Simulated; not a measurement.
# Mo4C3: a trial structure relaxed

Where does this trial cell of Mo4C3 go when cell and atoms are let free?

Program: an electronic-structure code. Level of theory: DFT PBE, scalar-relativistic, plane waves, PAW. These are calculated values, not measurements.

## (1) Starting point

Symmetry: P4/mmm, No. 123, tetragonal system. Conventional cell: a = 5.095 Å, b = 5.095 Å, c = 4.108 Å, α = 90.00°, β = 90.00°, γ = 90.00°. Mo (site symmetry m2m) has 4 Mo at 1.83 to 2.59 Å and 2 C at 2.41 Å as nearest neighbours. Around C (site symmetry 4/mmm) lie 8 Mo at 2.84 Å. C (site symmetry mmm) is surrounded by 4 Mo at 2.41 Å.

As a file:

```xyz
7
Lattice="5.0948 0.0000 0.0000 0.0000 5.0948 0.0000 0.0000 0.0000 4.1082" Properties=species:S:1:pos:R:3 pbc="T T T"
Mo    1.2521    2.5474    2.0541
Mo    3.8427    2.5474    2.0541
Mo    2.5474    1.2521    2.0541
Mo    2.5474    3.8427    2.0541
C     0.0000    0.0000    2.0541
C     0.0000    2.5474    0.0000
C     2.5474    0.0000    0.0000
```

A structure generator made this guess: random cell by space group and Wyckoff sites (P4/mmm, No. 123). Lengths come from tabulated atomic sizes and are only a guess.

## (2) The guess as it stands, on a coarse mesh

Contents of input.yaml:

```yaml
crystal:
  lattice:
    - [5.09476858, 0.0, 0.0]
    - [0.0, 5.09476858, 0.0]
    - [0.0, 0.0, 4.10815348]
  atoms:
    - { symbol: Mo, position: [0.24575978, 0.5, 0.5] }
    - { symbol: Mo, position: [0.75424022, 0.5, 0.5] }
    - { symbol: Mo, position: [0.5, 0.24575978, 0.5] }
    - { symbol: Mo, position: [0.5, 0.75424022, 0.5] }
    - { symbol: C, position: [0.0, 0.0, 0.5] }
    - { symbol: C, position: [0.0, 0.5, 0.0] }
    - { symbol: C, position: [0.5, 0.0, 0.0] }
basis:
  ecutwfc: 420
kpoints:
  mp_grid: { grid: [4, 4, 4] }
hamiltonian:
  xc: pbe
scf:
  occupations: { method: gaussian, width: 0.1 }
  lower_state_search: "off"
output:
  forces: true
  stress: true
  eigenvalues: true
```

Run with:

```sh
> dft run input.yaml --threads 1 --pin off --max-ram 2560MiB --backend cpu --events-out ev --progress --plain --runs-dir out
```

Log, shortened:

```text
[...]
SCF converged after 8 iterations
Free energy (F): -20541.944572 eV
[...]
E sigma→0 (E₀):  -20541.923346 eV
Entropy (-TS):   -0.042452 eV (-6.065 meV/atom)
Fermi energy:    12.680923 eV
[...]
--- Forces (eV/Å), atoms counted from 1 ---
  atom   1  Mo   -31.50974227     0.00000000     0.00000000
  atom   2  Mo    31.50974227     0.00000000     0.00000000
  atom   3  Mo     0.00000000   -31.50974227     0.00000000
  atom   4  Mo     0.00000000    31.50974227     0.00000000
  atom   5  C      0.00000000    -0.00000000     0.00000000
  atom   6  C      0.00000000     0.00000000     0.00000000
  atom   7  C      0.00000000     0.00000000     0.00000000
[...]
--- Stress (GPa, compression-positive) ---
      123.193916       0.000000       0.000000
        0.000000     123.193916       0.000000
        0.000000       0.000000     -24.123442
  P = ⅓ Tr σ = 74.0881 GPa (740.881 kbar)
--- Band table (eV; the first three rows and the last of 18) ---
[...]
```

Wall time 2.8 s (1 thread of Intel Xeon 6975P-C (Granite Rapids), shared host); peak memory 0.4 GiB.

From the probe: pressure 74.1 GPa, largest force 31.51 eV/Å, gap on this mesh none (metal). A cheap, loose relaxation comes first.

(Part 1 of 4 ends here.)
